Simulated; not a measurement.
# B63N64 defect cell: relaxing the atoms and single point, part 2 of 4

Aim: for B63N64 defect cell, 5 runs in a chain (relaxing the atoms and single point).

DFT PBE, scalar-relativistic, plane waves, PAW. The steps go on from the part before.

**3. Single point**

It takes the final geometry of step 2.

input.yaml reads:

```yaml
crystal:
  lattice:
    - [9.9929600004, -2.0e-10, 0.0]
    - [-4.9964800004, 8.6541572198, 0.0]
    - [0.0, 0.0, 13.2714]
  atoms:
    - { symbol: "N", position: [0.1705508338, 0.0793919487, 0.125], spin: 0.666667 }
    - { symbol: "N", position: [0.1705508338, 0.341158885, 0.125], spin: 0.666667 }
    - { symbol: "N", position: [0.908773811, 0.0793869055, 0.125], spin: 0.666666 }
    - { symbol: B, position: [0.0827188288, 0.4143799048, 0.125] }
    - { symbol: B, position: [0.0827188288, 0.9183389241, 0.125] }
    - { symbol: B, position: [0.3316035919, 0.1672238053, 0.125] }
    - { symbol: B, position: [0.3316035919, 0.4143797866, 0.125] }
    - { symbol: B, position: [0.8355594333, 0.1672260619, 0.125] }
    - { symbol: B, position: [0.8355594333, 0.9183333714, 0.125] }
    - { symbol: "N", position: [0.4179380968, 0.3339690484, 0.125] }
    - { symbol: "N", position: [0.9159738145, 0.3339702131, 0.125] }
    - { symbol: "N", position: [0.9159738145, 0.8320036013, 0.125] }
    - { symbol: "N", position: [0.0833464895, 0.1666732448, 0.3732540224] }
    - { symbol: "N", position: [0.0833464895, 0.1666732448, 0.8767459776] }
    - { symbol: B, position: [0.1665235151, 0.0834961913, 0.3718186237] }
    - { symbol: B, position: [0.1665235151, 0.0834961913, 0.8781813763] }
    - { symbol: B, position: [0.1665235151, 0.3330273238, 0.3718186237] }
    - { symbol: B, position: [0.1665235151, 0.3330273238, 0.8781813763] }
    - { symbol: B, position: [0.9169924787, 0.0834962394, 0.371817646] }
    - { symbol: B, position: [0.9169924787, 0.0834962394, 0.878182354] }
    - { symbol: "N", position: [0.1668594682, 0.5839562667, 0.125] }
    - { symbol: "N", position: [0.1668594682, 0.8329032015, 0.125] }
    - { symbol: "N", position: [0.4170393581, 0.0830834132, 0.125] }
    - { symbol: "N", position: [0.4170393581, 0.5839559449, 0.125] }
    - { symbol: "N", position: [0.6659843321, 0.0830831569, 0.125] }
    - { symbol: "N", position: [0.6659843321, 0.8329011751, 0.125] }
    - { symbol: "N", position: [0.0833252757, 0.4166717736, 0.3735413377] }
    - { symbol: "N", position: [0.0833252757, 0.4166717736, 0.8764586623] }
    - { symbol: "N", position: [0.0833252757, 0.9166535021, 0.3735413377] }
    - { symbol: "N", position: [0.0833252757, 0.9166535021, 0.8764586623] }
    - { symbol: "N", position: [0.3333663176, 0.1666945616, 0.3735415937] }
    - { symbol: "N", position: [0.3333663176, 0.1666945616, 0.8764584063] }
    - { symbol: "N", position: [0.3333663176, 0.4166717559, 0.3735415937] }
    - { symbol: "N", position: [0.3333663176, 0.4166717559, 0.8764584063] }
    - { symbol: "N", position: [0.8333481883, 0.1666946205, 0.373540889] }
    - { symbol: "N", position: [0.8333481883, 0.1666946205, 0.876459111] }
    - { symbol: "N", position: [0.8333481883, 0.9166535679, 0.373540889] }
    - { symbol: "N", position: [0.8333481883, 0.9166535679, 0.876459111] }
    - { symbol: B, position: [0.3332133768, 0.6664838758, 0.125] }
    - { symbol: B, position: [0.3332133768, 0.916729501, 0.125] }
    - { symbol: B, position: [0.5832181091, 0.4166090545, 0.125] }
    - { symbol: B, position: [0.5834578206, 0.9167289103, 0.125] }
    - { symbol: B, position: [0.8333335989, 0.4166097328, 0.125] }
    - { symbol: B, position: [0.8333335989, 0.6667238661, 0.125] }
    - { symbol: B, position: [0.4165228476, 0.3332614238, 0.3730815438] }
    - { symbol: B, position: [0.4165228476, 0.3332614238, 0.8769184562] }
    - { symbol: B, position: [0.9167584882, 0.3332613789, 0.3730812127] }
    - { symbol: B, position: [0.9167584882, 0.3332613789, 0.8769187873] }
    - { symbol: B, position: [0.9167584882, 0.8334971093, 0.3730812127] }
    - { symbol: B, position: [0.9167584882, 0.8334971093, 0.8769187873] }
    - { symbol: B, position: [0.083178166, 0.666589083, 0.125] }
    - { symbol: B, position: [0.5833526758, 0.1667651208, 0.125] }
    - { symbol: B, position: [0.5833526758, 0.666587555, 0.125] }
    - { symbol: B, position: [0.1665969328, 0.5831667576, 0.3735619777] }
    - { symbol: B, position: [0.1665969328, 0.5831667576, 0.8764380223] }
    - { symbol: B, position: [0.1665969328, 0.8334301752, 0.3735619777] }
    - { symbol: B, position: [0.1665969328, 0.8334301752, 0.8764380223] }
    - { symbol: B, position: [0.4165897739, 0.0834229888, 0.3735619563] }
    - { symbol: B, position: [0.4165897739, 0.0834229888, 0.8764380437] }
    - { symbol: B, position: [0.4165897739, 0.5831667851, 0.3735619563] }
    - { symbol: B, position: [0.4165897739, 0.5831667851, 0.8764380437] }
    - { symbol: B, position: [0.6668532521, 0.0834230188, 0.3735617001] }
    - { symbol: B, position: [0.6668532521, 0.0834230188, 0.8764382999] }
    - { symbol: B, position: [0.6668532521, 0.8334302332, 0.3735617001] }
    - { symbol: B, position: [0.6668532521, 0.8334302332, 0.8764382999] }
    - { symbol: "N", position: [0.6667505558, 0.3335584424, 0.125] }
    - { symbol: "N", position: [0.6667505558, 0.5831921134, 0.125] }
    - { symbol: "N", position: [0.9163848613, 0.5831924306, 0.125] }
    - { symbol: "N", position: [0.3333437534, 0.6666675589, 0.3744006314] }
    - { symbol: "N", position: [0.3333437534, 0.6666675589, 0.8755993686] }
    - { symbol: "N", position: [0.3333437534, 0.9166761945, 0.3744006314] }
    - { symbol: "N", position: [0.3333437534, 0.9166761945, 0.8755993686] }
    - { symbol: "N", position: [0.5833545405, 0.4166772702, 0.3744013847] }
    - { symbol: "N", position: [0.5833545405, 0.4166772702, 0.8755986153] }
    - { symbol: "N", position: [0.5833524706, 0.9166762353, 0.3744004585] }
    - { symbol: "N", position: [0.5833524706, 0.9166762353, 0.8755995415] }
    - { symbol: "N", position: [0.8333425844, 0.4166772827, 0.3744016094] }
    - { symbol: "N", position: [0.8333425844, 0.4166772827, 0.8755983906] }
    - { symbol: "N", position: [0.8333425844, 0.6666653017, 0.3744016094] }
    - { symbol: "N", position: [0.8333425844, 0.6666653017, 0.8755983906] }
    - { symbol: "N", position: [0.4166283075, 0.8333141538, 0.125] }
    - { symbol: "N", position: [0.0833304151, 0.6666652075, 0.3744568061] }
    - { symbol: "N", position: [0.0833304151, 0.6666652075, 0.8755431939] }
    - { symbol: "N", position: [0.5833547072, 0.1666894944, 0.3744564724] }
    - { symbol: "N", position: [0.5833547072, 0.1666894944, 0.8755435276] }
    - { symbol: "N", position: [0.5833547072, 0.6666652128, 0.3744564724] }
    - { symbol: "N", position: [0.5833547072, 0.6666652128, 0.8755435276] }
    - { symbol: B, position: [0.6666843681, 0.3333488589, 0.3739402927] }
    - { symbol: B, position: [0.6666843681, 0.3333488589, 0.8760597073] }
    - { symbol: B, position: [0.6666843681, 0.5833355092, 0.3739402927] }
    - { symbol: B, position: [0.6666843681, 0.5833355092, 0.8760597073] }
    - { symbol: B, position: [0.9166710423, 0.5833355211, 0.3739405158] }
    - { symbol: B, position: [0.9166710423, 0.5833355211, 0.8760594842] }
    - { symbol: B, position: [0.0833445848, 0.1666722924, 0.625] }
    - { symbol: B, position: [0.4166800435, 0.8333400217, 0.3740199434] }
    - { symbol: B, position: [0.4166800435, 0.8333400217, 0.8759800566] }
    - { symbol: "N", position: [0.166676333, 0.083340459, 0.625] }
    - { symbol: "N", position: [0.166676333, 0.333335874, 0.625] }
    - { symbol: "N", position: [0.9166809485, 0.0833404743, 0.625] }
    - { symbol: B, position: [0.0833536661, 0.4166310556, 0.625] }
    - { symbol: B, position: [0.0833536661, 0.9167226104, 0.625] }
    - { symbol: B, position: [0.333294172, 0.1666631368, 0.625] }
    - { symbol: B, position: [0.333294172, 0.4166310352, 0.625] }
    - { symbol: B, position: [0.8333857346, 0.166663132, 0.625] }
    - { symbol: B, position: [0.8333857346, 0.9167226027, 0.625] }
    - { symbol: "N", position: [0.416670836, 0.333335418, 0.625] }
    - { symbol: "N", position: [0.9166813917, 0.333335407, 0.625] }
    - { symbol: "N", position: [0.9166813917, 0.8333459847, 0.625] }
    - { symbol: "N", position: [0.1666745566, 0.5833323419, 0.625] }
    - { symbol: "N", position: [0.1666745566, 0.8333422147, 0.625] }
    - { symbol: "N", position: [0.416674591, 0.0833422471, 0.625] }
    - { symbol: "N", position: [0.416674591, 0.5833323439, 0.625] }
    - { symbol: "N", position: [0.6666844484, 0.0833422332, 0.625] }
    - { symbol: "N", position: [0.6666844484, 0.8333422152, 0.625] }
    - { symbol: B, position: [0.3333347995, 0.6666528094, 0.625] }
    - { symbol: B, position: [0.3333347995, 0.9166819901, 0.625] }
    - { symbol: B, position: [0.5833121785, 0.4166560892, 0.625] }
    - { symbol: B, position: [0.5833639918, 0.9166819959, 0.625] }
    - { symbol: B, position: [0.8333607254, 0.4166560684, 0.625] }
    - { symbol: B, position: [0.8333607254, 0.6667046569, 0.625] }
    - { symbol: B, position: [0.0833547312, 0.6666773656, 0.625] }
    - { symbol: B, position: [0.5833394545, 0.1666620737, 0.625] }
    - { symbol: B, position: [0.5833394545, 0.6666773808, 0.625] }
    - { symbol: "N", position: [0.6666781525, 0.3333395064, 0.625] }
    - { symbol: "N", position: [0.6666781525, 0.5833386461, 0.625] }
    - { symbol: "N", position: [0.9166772911, 0.5833386456, 0.625] }
    - { symbol: "N", position: [0.416677867, 0.8333389335, 0.625] }
magnetization:
  spin_polarized: true
total_charge: -1
scf:
  occupations:
    method: explicit
    values: { up: [[1, 1, 1]], down: [[0, 0.5, 0.5]] }
  n_extra_bands: 6
output:
  forces: true
  stress: false
  eigenvalues: true
kpoints:
  mp_grid: { grid: [1, 1, 1] }
hamiltonian:
  xc: pbe
```

Launch:

```
dft run input.yaml --threads 8 --pin off --max-ram 18432MiB --backend cpu --events-out ev --progress --plain --runs-dir out
```

Standard output (excerpt; [...] marks lines left out):

```text
[...]
SCF converged after 14 iterations
Stability not checked: this state was not tested for a lower state beside it, because a typed table of occupations, an excitation or a number of conduction electrons sets the filling, and not the rule of lowest levels first (fill_not_aufbau; see scf.lower_state_search)
Magnetization: 2.0000 μB (256.0000 up, 254.0000 down)
[...]
  atom   1  N      0.05483452    -0.03174449     0.00000000
  atom   2  N     -0.00007427     0.06336033    -0.00000000
  atom   3  N     -0.05434603    -0.03137669     0.00000000
  atom   4  B      0.85116120     0.53613348    -0.00000000
  atom   5  B      0.88988582     0.46906048    -0.00000000
  atom   6  B      0.03871117    -1.00510698     0.00000000
  atom   7  B     -0.85109259     0.53607835    -0.00000000
  atom   8  B     -0.03799374    -1.00599453     0.00000000
[...]
--- Band table (eV) ---
[...]
```

Wall time 17 s (8 threads of Intel Xeon Platinum 8259CL at 2.50GHz (Skylake/Cascade Lake), shared host); peak memory 2.3 GiB.

**4. Relaxing the atoms**

It takes the final geometry of step 2.

input.yaml: that of step 3 with these lines changed.

```diff
@@ -149 +149,4 @@
   xc: pbe
+relax:
+  f_tol: 0.01
+  max_steps: 60
```

Launch:

```
dft run input.yaml --threads 8 --pin off --max-ram 18432MiB --backend cpu --events-out ev --progress --plain --runs-dir out
```

Standard output (excerpt; [...] marks lines left out):

```text
Warning: RAYON_NUM_THREADS=8 ignored (pool sized by the plan → 8); use --threads N
scf.n_extra_bands = 6 over 256 filled bands (N_el = 510.0): the run solves 262 bands
[...]
Pseudopotentials: kind: paw
Pseudopotential: N, paw, valence charge 5, recommended cutoff 420 eV (normal), N.paw
Pseudopotential: B, paw, valence charge 3, recommended cutoff 420 eV (normal), B.paw
Functional definition: PBE
[...]
Crystal: 127 atoms, lattice volume = 1147.719 Å³
[...]
    - { symbol: B, position: [0.08335872008546794, 0.6666793600427339, 0.625] }
    - { symbol: B, position: [0.5833317022418567, 0.16665233964258727, 0.625] }
    - { symbol: B, position: [0.5833317022418567, 0.6666793625992692, 0.625] }
    - { symbol: N, position: [0.6666731435691365, 0.3333351686595735, 0.625] }
    - { symbol: N, position: [0.6666731435691367, 0.5833379749095627, 0.625] }
    - { symbol: N, position: [0.9166759466025762, 0.5833379733012881, 0.625] }
    - { symbol: N, position: [0.4166740773226648, 0.8333370386613322, 0.625] }
```

Run time: 72 s. Hardware: 8 threads of Intel Xeon Platinum 8259CL at 2.50GHz (Skylake/Cascade Lake), shared host; peak memory 2.3 GiB.

Relaxation path:

| step | E - E(step 1) (eV/cell) | largest force component (eV/Å) |
| --- | --- | --- |
| 1 | 0.0000 | 1.0059 |
| 2 | -0.0575 | 0.4655 |
| 3 | -0.0607 | 0.0941 |
| 4 | -0.0731 | 0.0156 |
| 5 | -0.0726 | 0.0363 |
| 6 | -0.0735 | 0.0068 |

Step 1 is the start. Step 5 was tried and not accepted.

(Continued in part 3 of 4.)
